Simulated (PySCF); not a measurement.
# GaH5OSi: core binding energies at several levels of theory, part 2 of 2

PySCF 2.14.0. Atoms count from 0. The steps go on from the part before.

### 8 Core-electron binding energies: SCAN, X2C

The job: settings as JSON, then the geometry in Å.

```
{"job": {"kind": "xps", "basis": "pcX-1"}, "charge": 0, "multiplicity": 1}
Si     1.445705    -0.374086     0.324795
O     -0.002743    -0.400818    -0.470351
Ga    -1.580315     0.436857    -0.529703
H      2.565290    -0.487465    -0.658011
H      1.622419     0.899106     1.097444
H      1.535661    -1.518206     1.283983
H     -2.534002    -0.088932    -1.643497
H     -1.793092     1.571249     0.525473
```

With the program's defaults for keys left out, this is: delta-SCF UKS SCAN, pcX-1 on the ionised atom, pcseg-1 elsewhere, spin-free X2C.

The program printed:

```text
ground state, core basis on atom 0 (Si), 106 functions
  cycle   1  E = -2307.97665099  |g| = 7.91e-01
  cycle   2  E = -2306.78037900  |g| = 2.34e+00
  cycle   3  E = -2308.09622443  |g| = 1.35e-01
  cycle   4  E = -2308.10155108  |g| = 6.62e-02
  cycle   5  E = -2308.10270639  |g| = 8.94e-03
  cycle   6  E = -2308.10272136  |g| = 1.33e-03
  cycle   7  E = -2308.10271997  |g| = 4.17e-04
  E(ground) = -2308.35061039 Eh
hole in Si 1s of atom 0
  cycle   1  E = -2239.16398734  |g| = 4.35e+00
  cycle   2  E = -2239.03931527  |g| = 2.16e+00
  cycle   3  E = -2239.82995965  |g| = 7.49e-01
  cycle   4  E = -2240.19229179  |g| = 1.77e-01
  cycle   5  E = -2240.20403124  |g| = 1.21e-01
  cycle   6  E = -2240.20883516  |g| = 5.30e-02
  cycle   7  E = -2240.20996983  |g| = 6.99e-03
  cycle   8  E = -2240.20999619  |g| = 1.60e-03
  cycle   9  E = -2240.20999847  |g| = 3.79e-04
  E(ion) = -2240.46687154 Eh   <S^2> = 0.7521   hole on atom = 1.000   binding energy = 1847.211 eV
hole in Si 2p of atom 0
  cycle   1  E = -2303.82209289  |g| = 1.22e+00
  cycle   2  E = -2303.75676142  |g| = 1.02e+00
  cycle   3  E = -2304.10475390  |g| = 2.43e-01
  cycle   4  E = -2304.12343019  |g| = 1.72e-01
  cycle   5  E = -2304.13409180  |g| = 4.75e-02
  cycle   6  E = -2304.13522264  |g| = 3.80e-03
  cycle   7  E = -2304.13523256  |g| = 1.52e-03
  cycle   8  E = -2304.13523114  |g| = 2.58e-04
  E(ion) = -2304.39424499 Eh   <S^2> = 0.7512   hole on atom = 1.003   binding energy = 107.658 eV
  2p3/2 = 107.410 eV   2p1/2 = 108.032 eV
ground state, core basis on atom 1 (O), 94 functions
  cycle   1  E = -2308.00757855  |g| = 4.36e-02
  cycle   2  E = -2308.00698560  |g| = 6.83e-02
  cycle   3  E = -2308.00792695  |g| = 2.08e-02
  cycle   4  E = -2308.00800711  |g| = 3.33e-03
  cycle   5  E = -2308.00801019  |g| = 4.76e-04
  E(ground) = -2308.29484547 Eh
hole in O 1s of atom 1
  cycle   1  E = -2287.42426193  |g| = 2.23e+00
  cycle   2  E = -2286.95127477  |g| = 2.20e+00
  cycle   3  E = -2288.21495176  |g| = 3.87e-01
  cycle   4  E = -2288.25859015  |g| = 7.15e-02
  cycle   5  E = -2288.26069899  |g| = 1.39e-02
  cycle   6  E = -2288.26080184  |g| = 3.89e-03
  cycle   7  E = -2288.26080963  |g| = 9.26e-04
  cycle   8  E = -2288.26080978  |g| = 1.66e-04
  E(ion) = -2288.54885713 Eh   <S^2> = 0.7622   hole on atom = 1.000   binding energy = 537.316 eV
```

It took 6 s on 1 thread of Arm Neoverse V2, shared host; peak memory 0.46 GiB.

Binding energies by hole, beside the orbital energy of the ground state; the difference holds orbital relaxation and, for a density functional, its self-interaction error:

| hole | stands for | environment | ΔSCF (eV; 2p as the shell's mean) | −ε (eV) | ⟨S²⟩ |
| --- | --- | --- | --- | --- | --- |
| Si1s on Si0 | Si0 | silicon bonded to O, 3 H | 1847.21 | 1793.7 | 0.752 |
| Si2p on Si0 | Si0 | silicon bonded to O, 3 H | 107.62 | 96.5 | 0.751 |
| O1s on O1 | O1 | oxygen bonded to Ga, Si | 537.32 | 516.0 | 0.762 |

With the spin-orbit splitting: Si0 2p3/2 107.41, 2p1/2 108.03 eV. The table gives each 2p level as the mean over the whole 2p shell (two parts 2p3/2, one part 2p1/2), which differs a little from the single hole in the log.

### 9 Core holes by ΔSCF: SCAN, X2C

Settings changed since step 8:

```diff
@@ -1,2 +1,2 @@
-{"job": {"kind": "xps", "basis": "pcX-1"}, "charge": 0, "multiplicity": 1}
+{"job": {"kind": "xps", "basis": "def2-TZVP"}, "charge": 0, "multiplicity": 1}
 Si     1.445705    -0.374086     0.324795
```

Method: delta-SCF UKS SCAN, def2-TZVP on the ionised atom, pcseg-1 elsewhere, spin-free X2C.

The program printed:

```text
ground state, core basis on atom 0 (Si), 103 functions
  cycle   1  E = -2307.92583717  |g| = 7.95e-01
  cycle   2  E = -2306.71594503  |g| = 2.35e+00
  cycle   3  E = -2308.04628805  |g| = 1.38e-01
  cycle   4  E = -2308.05176565  |g| = 6.47e-02
  cycle   5  E = -2308.05290937  |g| = 8.13e-03
  cycle   6  E = -2308.05292545  |g| = 1.40e-03
  cycle   7  E = -2308.05293018  |g| = 4.28e-04
  E(ground) = -2308.30157602 Eh
hole in Si 1s of atom 0
  cycle   1  E = -2239.09632412  |g| = 2.95e+00
  cycle   2  E = -2238.43139499  |g| = 1.93e+00
  cycle   3  E = -2239.38728314  |g| = 9.17e-01
  cycle   4  E = -2239.96276875  |g| = 3.84e-01
  cycle   5  E = -2239.96629961  |g| = 3.73e-01
  cycle   6  E = -2240.02207936  |g| = 3.99e-02
  cycle   7  E = -2240.02297806  |g| = 7.06e-03
  cycle   8  E = -2240.02300817  |g| = 1.60e-03
  cycle   9  E = -2240.02300899  |g| = 4.69e-04
  E(ion) = -2240.28037678 Eh   <S^2> = 0.7519   hole on atom = 1.000   binding energy = 1850.951 eV
hole in Si 2p of atom 0
  cycle   1  E = -2303.77337819  |g| = 1.18e+00
  cycle   2  E = -2303.60218736  |g| = 1.02e+00
  cycle   3  E = -2304.03630563  |g| = 2.84e-01
  cycle   4  E = -2304.06978094  |g| = 1.82e-01
  cycle   5  E = -2304.08161661  |g| = 5.72e-02
  cycle   6  E = -2304.08314876  |g| = 5.99e-03
  cycle   7  E = -2304.08317684  |g| = 1.41e-03
  cycle   8  E = -2304.08317664  |g| = 3.89e-04
  E(ion) = -2304.34406171 Eh   <S^2> = 0.7512   hole on atom = 1.003   binding energy = 107.689 eV
  2p3/2 = 107.450 eV   2p1/2 = 108.062 eV
ground state, core basis on atom 1 (O), 101 functions
  cycle   1  E = -2308.05077723  |g| = 8.60e-02
  cycle   2  E = -2308.04402326  |g| = 2.06e-01
  cycle   3  E = -2308.05215230  |g| = 9.64e-03
  cycle   4  E = -2308.05216821  |g| = 1.68e-03
  cycle   5  E = -2308.05217027  |g| = 2.93e-04
  E(ground) = -2308.33903176 Eh
hole in O 1s of atom 1
  cycle   1  E = -2287.46266298  |g| = 2.15e+00
  cycle   2  E = -2287.03306945  |g| = 1.96e+00
  cycle   3  E = -2288.20752222  |g| = 4.63e-01
  cycle   4  E = -2288.27938175  |g| = 8.23e-02
  cycle   5  E = -2288.28230457  |g| = 8.86e-03
  cycle   6  E = -2288.28235176  |g| = 3.98e-03
  cycle   7  E = -2288.28236188  |g| = 7.58e-04
  cycle   8  E = -2288.28236188  |g| = 1.96e-04
  E(ion) = -2288.57056234 Eh   <S^2> = 0.7621   hole on atom = 1.000   binding energy = 537.927 eV
```

Run time: 7 s. Hardware: 1 thread of Arm Neoverse V2, shared host; peak memory 0.46 GiB.

The holes in one table. −ε is the ground-state orbital energy:

| hole | stands for | environment | ΔSCF (eV; 2p as the shell's mean) | −ε (eV) | ⟨S²⟩ |
| --- | --- | --- | --- | --- | --- |
| Si1s on Si0 | Si0 | silicon bonded to O, 3 H | 1850.95 | 1794.6 | 0.752 |
| Si2p on Si0 | Si0 | silicon bonded to O, 3 H | 107.65 | 96.5 | 0.751 |
| O1s on O1 | O1 | oxygen bonded to Ga, Si | 537.93 | 516.2 | 0.762 |

With the spin-orbit splitting: Si0 2p3/2 107.45, 2p1/2 108.06 eV. The table gives each 2p level as the mean over the whole 2p shell (two parts 2p3/2, one part 2p1/2), which differs a little from the single hole in the log.

### 10 Core-electron binding energies: SCAN, non-relativistic

Settings changed since step 9:

```diff
@@ -1,2 +1,2 @@
-{"job": {"kind": "xps", "basis": "def2-TZVP"}, "charge": 0, "multiplicity": 1}
+{"job": {"kind": "xps", "x2c": false}, "charge": 0, "multiplicity": 1}
 Si     1.445705    -0.374086     0.324795
```

With the program's defaults for keys left out, this is: delta-SCF UKS SCAN, pcX-2 on the ionised atom, pcseg-1 elsewhere, non-relativistic.

The program printed:

```text
ground state, core basis on atom 0 (Si), 126 functions
  cycle   1  E = -2292.19463266  |g| = 8.58e-01
  cycle   2  E = -2290.99228680  |g| = 2.35e+00
  cycle   3  E = -2292.31468060  |g| = 1.98e-01
  cycle   4  E = -2292.32460195  |g| = 7.68e-02
  cycle   5  E = -2292.32597289  |g| = 8.41e-03
  cycle   6  E = -2292.32598748  |g| = 1.49e-03
  cycle   7  E = -2292.32598608  |g| = 2.66e-04
  E(ground) = -2292.57517754 Eh
hole in Si 1s of atom 0
  cycle   1  E = -2223.55745891  |g| = 4.32e+00
  cycle   2  E = -2222.90084591  |g| = 2.32e+00
  cycle   3  E = -2223.47908209  |g| = 1.24e+00
  cycle   4  E = -2224.49195589  |g| = 5.19e-01
  cycle   5  E = -2224.50489992  |g| = 4.79e-01
  cycle   6  E = -2224.59665011  |g| = 6.65e-02
  cycle   7  E = -2224.59888271  |g| = 1.44e-02
  cycle   8  E = -2224.59900019  |g| = 2.94e-03
  cycle   9  E = -2224.59900644  |g| = 6.97e-04
  cycle  10  E = -2224.59900676  |g| = 1.62e-04
  E(ion) = -2224.85580737 Eh   <S^2> = 0.7522   hole on atom = 1.000   binding energy = 1842.738 eV
hole in Si 2p of atom 0
  cycle   1  E = -2288.05060997  |g| = 1.23e+00
  cycle   2  E = -2287.88144672  |g| = 1.10e+00
  cycle   3  E = -2288.32522948  |g| = 2.71e-01
  cycle   4  E = -2288.35297427  |g| = 1.81e-01
  cycle   5  E = -2288.36387530  |g| = 6.49e-02
  cycle   6  E = -2288.36583793  |g| = 6.18e-03
  cycle   7  E = -2288.36585838  |g| = 2.22e-03
  cycle   8  E = -2288.36586193  |g| = 3.81e-04
  E(ion) = -2288.62617292 Eh   <S^2> = 0.7514   hole on atom = 1.003   binding energy = 107.458 eV
  2p3/2 = 107.220 eV   2p1/2 = 107.838 eV
ground state, core basis on atom 1 (O), 115 functions
  cycle   1  E = -2292.31400867  |g| = 8.55e-02
  cycle   2  E = -2292.30959423  |g| = 1.69e-01
  cycle   3  E = -2292.31493292  |g| = 2.07e-02
  cycle   4  E = -2292.31500802  |g| = 4.35e-03
  cycle   5  E = -2292.31501530  |g| = 4.01e-04
  E(ground) = -2292.60172632 Eh
hole in O 1s of atom 1
  cycle   1  E = -2271.74169415  |g| = 2.23e+00
  cycle   2  E = -2271.27599688  |g| = 2.22e+00
  cycle   3  E = -2272.54686168  |g| = 3.70e-01
  cycle   4  E = -2272.58507030  |g| = 6.92e-02
  cycle   5  E = -2272.58705902  |g| = 1.64e-02
  cycle   6  E = -2272.58720841  |g| = 3.70e-03
  cycle   7  E = -2272.58721622  |g| = 1.22e-03
  cycle   8  E = -2272.58721428  |g| = 1.83e-04
  E(ion) = -2272.87492077 Eh   <S^2> = 0.7629   hole on atom = 1.000   binding energy = 536.794 eV
```

It took 7.5 s on 1 thread of Arm Neoverse V2, shared host; peak memory 0.46 GiB.

The holes in one table. −ε is the ground-state orbital energy:

```
       hole  stands for               environment  ΔSCF (eV; 2p as the shell's mean)  −ε (eV)   ⟨S²⟩
Si1s on Si0         Si0  silicon bonded to O, 3 H                            1842.74   1789.5  0.752
Si2p on Si0         Si0  silicon bonded to O, 3 H                             107.43     96.4  0.751
  O1s on O1          O1   oxygen bonded to Ga, Si                             536.79    515.9  0.763
```

With the spin-orbit splitting: Si0 2p3/2 107.22, 2p1/2 107.84 eV. The table gives each 2p level as the mean over the whole 2p shell (two parts 2p3/2, one part 2p1/2), which differs a little from the single hole in the log.

### 11 Summary of results

The summary covers parts 1 to 2.

| quantity | value |
| --- | --- |
| point group | C1 |
| rotational constants (main isotopes) | 36.21, 2.03, 1.97 GHz |
| Si1s binding energies, SCAN/pcX-2 | Si0 1847.08 eV |
| Si2p binding energies, SCAN/pcX-2 | Si0 107.37 eV |
| O1s binding energies, SCAN/pcX-2 | O1 537.16 eV |
| Si1s binding energies, B3LYP/pcX-2 | Si0 1845.77 eV |
| Si2p binding energies, B3LYP/pcX-2 | Si0 107.37 eV |
| O1s binding energies, B3LYP/pcX-2 | O1 536.89 eV |
| Si1s binding energies, PBE0/pcX-2 | Si0 1844.88 eV |
| Si2p binding energies, PBE0/pcX-2 | Si0 107.00 eV |
| O1s binding energies, PBE0/pcX-2 | O1 536.39 eV |
| Si1s binding energies, PBE/pcX-2 | Si0 1843.73 eV |
| Si2p binding energies, PBE/pcX-2 | Si0 106.68 eV |
| O1s binding energies, PBE/pcX-2 | O1 536.20 eV |
| Si1s binding energies, HF/pcX-2 | Si0 1848.04 eV |
| Si2p binding energies, HF/pcX-2 | Si0 106.84 eV |
| O1s binding energies, HF/pcX-2 | O1 536.27 eV |
| Si1s binding energies, SCAN/pcX-1 | Si0 1847.21 eV |
| Si2p binding energies, SCAN/pcX-1 | Si0 107.62 eV |
| O1s binding energies, SCAN/pcX-1 | O1 537.32 eV |
| Si1s binding energies, SCAN/def2-TZVP | Si0 1850.95 eV |
| Si2p binding energies, SCAN/def2-TZVP | Si0 107.65 eV |
| O1s binding energies, SCAN/def2-TZVP | O1 537.93 eV |
| Si1s binding energies, SCAN/pcX-2, non-relativistic | Si0 1842.74 eV |
| Si2p binding energies, SCAN/pcX-2, non-relativistic | Si0 107.43 eV |
| O1s binding energies, SCAN/pcX-2, non-relativistic | O1 536.79 eV |

What this shows: Single values in the summary come from the first run of each kind that ended normally (SCAN/pcX-2), which need not be the best level. Over 12 steps the energy fell by 0.188 eV; of the close pairs, Si0–H5 changed most, 1.437 to 1.496 Å. No frequency check was run at this level, so the end point may be a saddle.
